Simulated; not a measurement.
# CH5AlBNO: the cost of one run

Computed with an electronic-structure code through its Python package. Level of theory: r2SCAN0/def2-TZVP.

## (1) The system

Bond lengths: C1–Al2 1.968 Å, Al2–N3 1.801 Å, Al2–B4 2.157 Å, N3–B4 1.581 Å, B4–O5 1.421 Å, C1–H6 1.058 Å, C1–H7 1.153 Å, C1–H8 1.108 Å, N3–H9 1.076 Å, O5–H10 0.996 Å. Angles (14 of 16 angles, heavy atoms first): C1–Al2–N3 155.5°, C1–Al2–B4 157.7°, N3–Al2–B4 46.0°, Al2–N3–B4 79.0°, Al2–B4–N3 55.0°, Al2–B4–O5 148.8°, N3–B4–O5 155.7°, Al2–C1–H6 112.4°, Al2–C1–H7 106.6°, Al2–C1–H8 108.5°, Al2–N3–H9 109.5°, B4–N3–H9 104.8°, B4–O5–H10 104.3°, H6–C1–H7 107.7°.

The script holds or builds the structure itself.

## (2) Script

run_ip.py reads:

```python
'''Vertical ionisation energy of CH5AlBNO.'''

import dft as az


def total_energy(molecule, charge=0, unpaired=0):
    calc = molecule.calculation().basis(gaussian='def2-TZVP').functional('R2SCAN0')
    if charge:
        calc = calc.charge(charge)
    if unpaired:
        calc = calc.spin('collinear', total=unpaired)
    report = calc.run().report
    if report['published_state_doubts']:
        print('  doubts:', report['published_state_doubts'])
    return report['free_energy_ev']

geometry_ang = [
    ('C', (-1.7452, -1.3813, -0.1229)),
    ('Al', (-0.1447, -0.2955, 0.2427)),
    ('N', (1.0331, 0.5896, 1.2787)),
    ('B', (1.4724, 1.074, -0.1602)),
    ('O', (2.1891, 1.8657, -1.0974)),
    ('H', (-1.8474, -2.1895, 0.5515)),
    ('H', (-2.655, -0.6869, 0.0205)),
    ('H', (-1.733, -1.6782, -1.1908)),
    ('H', (1.8122, -0.0833, 1.591)),
    ('H', (1.7015, 2.7342, -1.1099)),
]
geometry = az.Crystal.molecule()
for symbol, xyz in geometry_ang:
    geometry = geometry.atom(symbol, xyz)

# total-energy differences at one geometry
parent = total_energy(geometry, 0, 0)
cation = total_energy(geometry, 1, 1)
print(f'E(N)   = {parent:.5f} eV')
print(f'E(N-1) = {cation:.5f} eV  (1 unpaired)')
print(f'vertical ionisation energy {cation - parent:.3f} eV')
```

## (3) The run

Started as:

```console
> python run_ip.py
```

Q: Estimate wall time and peak memory on 1 thread of Arm Neoverse V1, shared host.

About 34 s, with a peak of 0.58 GiB.
